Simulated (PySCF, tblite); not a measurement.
# C₄H₁₁B₂NO₂: geometry, infrared bands and NMR shifts

Aim: predict the infrared bands and NMR shifts of C₄H₁₁B₂NO₂ (`C#[N+][B@H-](C)B(OC)OC`).

Programs: tblite 0.8.0 and PySCF 2.14.0, with density-fitted response routines of our own. Each step states its level of theory. These are calculated values for one molecule in the gas phase, unless marked as measured. Atoms are numbered from 0 throughout.

### Step 1. The starting structure

20 atoms, charge 0, multiplicity 1; geometry from: force field or distance geometry start.

Bonds of the start (Å): C0–N1 1.19, N1–B2 1.48, B2–C3 1.62, B2–B4 1.67, B4–O5 1.48, O5–C6 1.40, B4–O7 1.46, O7–C8 1.40, C0–H9 1.06, B2–H10 1.19, C3–H11 1.13, C3–H12 1.09, C3–H13 1.11, C6–H14 1.11, C6–H15 1.11, C6–H16 1.12, C8–H17 1.10, C8–H18 1.12, C8–H19 1.13.

### Step 2. Optimising the geometry with GFN2-xTB

Job settings and geometry (Å):

```
{"job": {"kind": "relax", "xc": "GFN2-xTB", "basis": "xTB"}, "charge": 0, "multiplicity": 1}
C      2.126200    -1.323400     1.852700
N      1.548200    -1.040900     0.856700
B      0.858000    -0.678400    -0.396800
C      1.825700     0.305800    -1.251800
B     -0.538900     0.160100    -0.048800
O     -0.913700     1.295900    -0.927300
C     -0.942100     2.421300    -0.100000
O     -1.602800    -0.343100     0.817700
C     -2.139900    -1.550300     0.356400
H      2.640700    -1.564300     2.745700
H      0.610400    -1.661500    -1.012600
H      2.656400     0.546700    -0.523700
H      1.297700     1.210500    -1.562300
H      2.277600    -0.289600    -2.071100
H     -0.755500     2.107700     0.953400
H     -1.930900     2.931100    -0.150900
H     -0.127500     3.137900    -0.361500
H     -1.529800    -2.035400    -0.424400
H     -3.185700    -1.383200    -0.005300
H     -2.179200    -2.236100     1.250600
```

The run is started by

```
$ OMP_NUM_THREADS=1 python probes_run.py task.json out
```

The driver reads the jobs from task.json and runs them one after another.

The log of the run:

```text
step      E/eV     max force
  0    -751.89275    3.258
  1    -752.01422    8.121
  2    -752.32031    1.255
  3    -752.41499    1.084
  4    -752.50355    0.709
  5    -752.56972    0.683
  6    -752.62254    0.532
  7    -752.67761    0.612
  8    -752.74030    0.651
  9    -752.80814    0.750
 10    -752.88148    0.800
 11    -752.96382    0.662
 12    -753.05100    0.694
 13    -753.14321    0.691
 14    -753.22529    0.603
 15    -753.28565    0.523
 16    -753.33158    0.446
 17    -753.36879    0.409
 18    -753.39609    0.428
 19    -753.41473    0.334
 20    -753.43434    0.345
 21    -753.46790    0.485
 22    -753.49476    0.607
 23    -753.54068    0.631
 24    -753.56415    0.350
 25    -753.57496    0.260
 26    -753.58430    0.285
 27    -753.59358    0.418
 28    -753.60313    0.339
 29    -753.61122    0.202
 30    -753.61670    0.187
 31    -753.62412    0.218
 32    -753.63105    0.222
 33    -753.63785    0.184
 34    -753.64477    0.182
 35    -753.65289    0.228
 36    -753.66157    0.249
 37    -753.67046    0.252
 38    -753.67880    0.234
 39    -753.68488    0.198
 40    -753.68882    0.173
 41    -753.69207    0.163
 42    -753.69529    0.179
 43    -753.69831    0.180
 44    -753.70079    0.136
 45    -753.70272    0.113
 46    -753.70458    0.115
 47    -753.70672    0.144
 48    -753.70931    0.171
 49    -753.71195    0.127
 50    -753.71400    0.088
 51    -753.71545    0.083
 52    -753.71683    0.118
 53    -753.71805    0.102
 54    -753.71901    0.071
 55    -753.71978    0.071
 56    -753.72057    0.088
 57    -753.72150    0.097
 58    -753.72251    0.078
 59    -753.72337    0.058
 60    -753.72399    0.052
 61    -753.72449    0.058
 62    -753.72502    0.061
 63    -753.72553    0.056
 64    -753.72596    0.054
 65    -753.72636    0.054
 66    -753.72685    0.058
 67    -753.72755    0.063
 68    -753.72845    0.071
 69    -753.72942    0.062
 70    -753.73030    0.070
 71    -753.73128    0.080
 72    -753.73232    0.094
 73    -753.73386    0.100
 74    -753.73551    0.095
 75    -753.73770    0.112
 76    -753.73907    0.122
 77    -753.74112    0.117
 78    -753.74234    0.099
 79    -753.74314    0.059
 80    -753.74392    0.066
 81    -753.74483    0.113
 82    -753.74571    0.088
 83    -753.74652    0.060
 84    -753.74718    0.065
 85    -753.74762    0.112
 86    -753.74819    0.090
 87    -753.74861    0.050
 88    -753.74903    0.045
 89    -753.74930    0.052
 90    -753.74977    0.065
 91    -753.75021    0.044
 92    -753.75069    0.048
 93    -753.75118    0.052
 94    -753.75164    0.069
 95    -753.75197    0.054
 96    -753.75204    0.061
 97    -753.75228    0.031
 98    -753.75236    0.031
 99    -753.75247    0.019
100    -753.75253    0.016
101    -753.75260    0.019
102    -753.75266    0.016
103    -753.75270    0.013
104    -753.75273    0.015
105    -753.75276    0.023
106    -753.75278    0.038
107    -753.75282    0.014
108    -753.75289    0.035
109    -753.75294    0.033
110    -753.75300    0.017
111    -753.75305    0.018
112    -753.75308    0.015
113    -753.75311    0.014
114    -753.75314    0.008
```

Relaxation path: (not every step is listed)

```
step  energy from step 0 (eV)  largest force (eV/Å)
   0                   0.0000                3.2576
   1                  -0.1215                8.1208
   2                  -0.4276                1.2549
   3                  -0.5222                1.0844
   4                  -0.6108                0.7095
   5                  -0.6770                0.6834
   6                  -0.7298                0.5316
   7                  -0.7849                0.6120
   8                  -0.8476                0.6513
  18                  -1.5033                0.4278
  28                  -1.7104                0.3394
  38                  -1.7861                0.2336
  48                  -1.8166                0.1712
  58                  -1.8298                0.0781
  68                  -1.8357                0.0709
  78                  -1.8496                0.0991
  88                  -1.8563                0.0455
  98                  -1.8596                0.0309
 108                  -1.8601                0.0351
 109                  -1.8602                0.0331
 110                  -1.8603                0.0170
 111                  -1.8603                0.0178
 112                  -1.8603                0.0154
 113                  -1.8604                0.0145
 114                  -1.8604                0.0084
```

Distances of close pairs at the start and the end, largest changes first:

```
  bond  before (Å)  after (Å)  change (Å)
 B4–O5       1.484      1.355      -0.129
 B4–O7       1.461      1.370      -0.092
 B2–B4       1.666      1.742      +0.076
C3–H11       1.131      1.086      -0.045
 N1–B2       1.476      1.434      -0.042
C8–H19       1.128      1.095      -0.033
 C0–N1       1.186      1.155      -0.030
C8–H18       1.119      1.093      -0.027
```

The next job starts from the end point, and lists it.

### Step 3. Harmonic vibrations with GFN2-xTB

Job settings and geometry (Å):

```
{"job": {"kind": "ir", "xc": "GFN2-xTB", "basis": "xTB"}, "charge": 0, "multiplicity": 1}
C      1.924176    -1.505903     1.635853
N      1.453125    -1.216374     0.621229
B      0.904219    -0.744595    -0.616670
C      2.108369     0.052649    -1.397614
B     -0.396476     0.297891    -0.109470
O     -0.185814     1.636161    -0.125242
C     -1.181250     2.567225     0.236412
O     -1.635470    -0.100187     0.318019
C     -2.074322    -1.423264     0.433426
H      2.298220    -1.723681     2.593070
H      0.531030    -1.702795    -1.224591
H      2.475808     0.892504    -0.815380
H      1.737163     0.447717    -2.338167
H      2.950544    -0.599854    -1.620407
H     -1.369047     2.527915     1.312818
H     -2.118562     2.359147    -0.284110
H     -0.819356     3.559725    -0.035738
H     -1.486216    -2.101083    -0.189686
H     -3.122194    -1.464276     0.126817
H     -1.999095    -1.748244     1.476395
```

The log of the run:

```text
mode    cm-1     km/mol
  1     -16.5      1.62
  2      17.5      0.38
  3      38.7      0.21
  4      72.9      5.55
  5     124.5      2.03
  6     137.5      4.33
  7     144.0      1.27
  8     166.8      4.80
  9     177.7      8.80
 10     195.1      3.23
 11     246.0      1.57
 12     321.1      5.95
 13     377.0     37.42
 14     415.1     19.70
 15     442.4     20.06
 16     465.7     13.84
 17     569.4     23.56
 18     612.5     11.87
 19     614.2     15.36
 20     797.6     16.98
 21     857.6     33.45
 22     918.0     21.00
 23     933.1     10.73
 24     987.5     36.70
 25    1005.9     25.58
 26    1011.5    135.49
 27    1070.7      8.29
 28    1122.0      4.63
 29    1134.3     23.28
 30    1140.4     11.98
 31    1150.2      8.26
 32    1200.8    411.16
 33    1207.3    349.24
 34    1371.7      4.75
 35    1400.0      4.18
 36    1411.9      5.67
 37    1467.2      2.17
 38    1475.3      3.11
 39    1480.7      3.76
 40    1482.8      3.51
 41    1514.1      0.19
 42    1519.8      1.92
 43    2198.3    450.67
 44    2399.4    166.71
 45    2927.3     40.64
 46    2942.8     41.66
 47    2958.5     21.91
 48    2964.3     41.88
 49    2968.5     43.98
 50    2984.1     36.85
 51    3011.0     73.84
 52    3043.6     51.57
 53    3052.6     37.31
 54    3362.0    154.55
```

Which atoms move in the most intense modes:

```
cm⁻¹  km/mol                               atoms
1012   135.5  B4 30 %, C8 16 %, O5 12 %, C6 12 %
1201   411.2           O7 44 %, B4 29 %, C8 17 %
1207   349.2                    B4 44 %, O5 37 %
2198   450.7                    N1 52 %, C0 39 %
2399   166.7                            H10 93 %
3011    73.8                            H13 92 %
3044    51.6                  H11 79 %, H12 13 %
3362   154.6                    H9 86 %, C0 13 %
```

### Step 4. Nuclear shieldings: PBE0/pcSseg-1

Same as in step 3 but for these lines:

```diff
@@ -1,2 +1,2 @@
-{"job": {"kind": "ir", "xc": "GFN2-xTB", "basis": "xTB"}, "charge": 0, "multiplicity": 1}
+{"job": {"kind": "nmr", "xc": "PBE0", "basis": "pcSseg-1"}, "charge": 0, "multiplicity": 1}
 C      1.924176    -1.505903     1.635853
```

Level: GIAO PBE0/pcSseg-1 NMR shielding, non-relativistic, gas phase.

The log of the run:

```text
coarse grid: 16576 points
cycle   1  E = -413.1773381169  dE =  1.224e+00  |g| = 9.142e-01  |ddm| = 3.782e+00
cycle   2  E = -412.6009431049  dE =  5.764e-01  |g| = 1.766e+00  |ddm| = 2.387e+00
cycle   3  E = -413.3550145364  dE = -7.541e-01  |g| = 2.767e-01  |ddm| = 1.756e+00
cycle   4  E = -413.3695784451  dE = -1.456e-02  |g| = 1.568e-01  |ddm| = 3.058e-01
cycle   5  E = -413.3740854790  dE = -4.507e-03  |g| = 5.813e-02  |ddm| = 1.132e-01
cycle   6  E = -413.3748571782  dE = -7.717e-04  |g| = 1.162e-02  |ddm| = 4.416e-02
cycle   7  E = -413.3748831136  dE = -2.594e-05  |g| = 2.505e-03  |ddm| = 8.860e-03
cycle   8  E = -413.3748847507  dE = -1.637e-06  |g| = 7.935e-04  |ddm| = 2.721e-03
final grid: 159752 points
cycle   9  E = -413.4443120160  dE = -4.534e-05  |g| = 1.307e-02  |ddm| = 3.217e-02
cycle  10  E = -413.4442837327  dE =  2.828e-05  |g| = 1.815e-02  |ddm| = 1.988e-02
cycle  11  E = -413.4443451418  dE = -6.141e-05  |g| = 2.911e-03  |ddm| = 1.203e-02
cycle  12  E = -413.4443468894  dE = -1.748e-06  |g| = 7.887e-04  |ddm| = 2.020e-03
cycle  13  E = -413.4443470214  dE = -1.320e-07  |g| = 1.692e-04  |ddm| = 6.803e-04
cycle  14  E = -413.4443470270  dE = -5.647e-09  |g| = 4.955e-05  |ddm| = 1.411e-04
cycle  15  E = -413.4443470276  dE = -6.152e-10  |g| = 8.006e-06  |ddm| = 5.257e-05
converged SCF energy = -413.4443470276

GIAO shielding tensors (ppm)
atom      isotropic    diamagn.    paramagn.     s11        s22        s33       span
  0 C       78.575     265.601    -187.026      4.386     20.725    210.614    206.228
  1 N       19.147     327.255    -308.107   -159.682   -148.315    365.439    525.121
  2 B      143.318     193.298     -49.980    128.671    139.780    161.503     32.832
  3 C      179.595     247.577     -67.983    168.597    181.426    188.760     20.163
  4 B       67.196     200.855    -133.659     48.549     71.622     81.417     32.868
  5 O      220.287     397.741    -177.454     91.183    241.005    328.674    237.491
  6 C      133.866     243.087    -109.221    107.745    112.794    181.059     73.314
  7 O      210.396     398.746    -188.350     27.656    270.541    332.991    305.335
  8 C      131.412     244.205    -112.793    104.402    106.845    182.990     78.587
  9 H       27.553      31.178      -3.625     23.338     23.829     35.491     12.153
 10 H       29.648      30.932      -1.285     27.489     29.463     31.991      4.502
 11 H       31.464      31.644      -0.180     27.480     30.555     36.356      8.876
 12 H       31.657      30.559       1.098     27.328     29.066     38.577     11.249
 13 H       31.568      28.818       2.749     27.416     29.098     38.189     10.772
 14 H       28.050      29.870      -1.819     24.171     25.825     34.155      9.984
 15 H       27.722      29.545      -1.823     23.550     26.216     33.401      9.851
 16 H       28.071      28.328      -0.257     23.697     26.451     34.064     10.367
 17 H       27.068      30.248      -3.180     23.187     27.338     30.679      7.491
 18 H       27.728      28.455      -0.727     23.407     25.802     33.976     10.568
 19 H       27.845      30.110      -2.265     24.209     25.450     33.877      9.668
```

Run time: 69 s. Hardware: 1 thread of Arm Neoverse N1, shared host; peak memory 1 GiB.

Shifts follow as δ = σ(reference) − σ, with reference shieldings (ppm) from runs at the same level and on the same kind of geometry: ¹H TMS 31.72, ¹³C TMS 186.9, ¹⁵N NH3 267.7, ¹⁷O H2O 336.1, ¹¹B BF3·OEt2 100.1. The references are single molecules in the gas phase, so shifts against H2O, NH3, PH3, H3PO4 or CFCl3 are not on the usual liquid scales and can be off by tens of ppm. Atoms listed in one row are averaged.

```
                       atoms                              environment  σ (ppm)  δ (ppm)  δ scaled to CDCl3
                          C0                    nitrilium-type carbon     78.6    108.4              103.8
                      C6, C8                methyl carbon bonded to O    132.6     54.3               51.1
                          C3                methyl carbon bonded to B    179.6      7.3                5.2
                          H9      hydrogen on a nitrilium-type carbon    27.55     4.16               4.03
H14, H15, H16, H17, H18, H19  hydrogen on a methyl carbon bonded to O    27.75     3.97               3.85
                         H10    hydrogen on a boron bonded to C, B, N    29.65     2.07                  –
               H11, H12, H13  hydrogen on a methyl carbon bonded to B    31.56     0.15               0.25
                          N1         donor nitrogen of a Lewis adduct     19.1    248.6                  –
                          B4                   boron bonded to B, 2 O     67.2     32.9                  –
                          B2               boron bonded to C, B, N, H    143.3    -43.2                  –
                      O5, O7                    oxygen bonded to C, B    215.3    120.7                  –
```

The scaled column applies a straight-line fit of computed shieldings to shifts measured in CDCl3 (root-mean-square error 0.16 ppm for H, 1.9 ppm for C).

Charges from the same density, by scheme (e):

```
 atoms  Mulliken    IAO  Hirshfeld  ESP fit
    C0      0.14  -0.01       0.11    -0.10
    N1     -0.19   0.09       0.02     0.04
    B2     -0.05  -0.27      -0.06     0.08
    C3     -0.45  -0.51      -0.20    -0.50
    B4      0.50   0.40       0.18     0.56
O5, O7     -0.52  -0.40      -0.18    -0.36
C6, C8     -0.01  -0.19      -0.04    -0.22
```

Mayer bond orders: C0–N1 2.55, N1–B2 0.72, B2–C3 0.96, B2–B4 0.86, B4–O5 1.19, O5–C6 0.89, B4–O7 1.12, O7–C8 0.91.

### Step 5. Results

| quantity | value |
| --- | --- |
| strongest single infrared mode (GFN2-xTB) | 2198 cm⁻¹, 451 km/mol |
| zero-point energy (GFN2-xTB) | 96.7 kcal/mol |
| ¹³C shifts against TMS (PBE0/pcSseg-1, means over atoms taken as alike) | 108.4, 54.3, 7.3 ppm |
| ¹H shifts against TMS (PBE0/pcSseg-1, means over atoms taken as alike) | 4.16, 3.97, 2.07, 0.15 ppm |
| ¹⁵N shifts against NH3 (PBE0/pcSseg-1) | 248.6 ppm |
| ¹¹B shifts against BF3·OEt2 (PBE0/pcSseg-1) | 32.9, -43.2 ppm |
| ¹⁷O shifts against H2O (PBE0/pcSseg-1, means over atoms taken as alike) | 120.7 ppm |

**Reading.** Over 114 steps the energy fell by 1.860 eV; of the close pairs, B4–O5 changed most, 1.484 to 1.355 Å. The lowest mode is slightly imaginary (16i cm⁻¹), a soft motion within the noise of the Hessian, so the minimum is not strictly shown. The strongest single mode, at 2198 cm⁻¹, moves mainly N1 and C0. Unscaled tight-binding wavenumbers are off by several per cent, some by more. Its intensities can rank the bands wrongly. At PBE0/pcSseg-1: The widest tensor belongs to N1: span 525 ppm, with a paramagnetic part of -308 ppm.
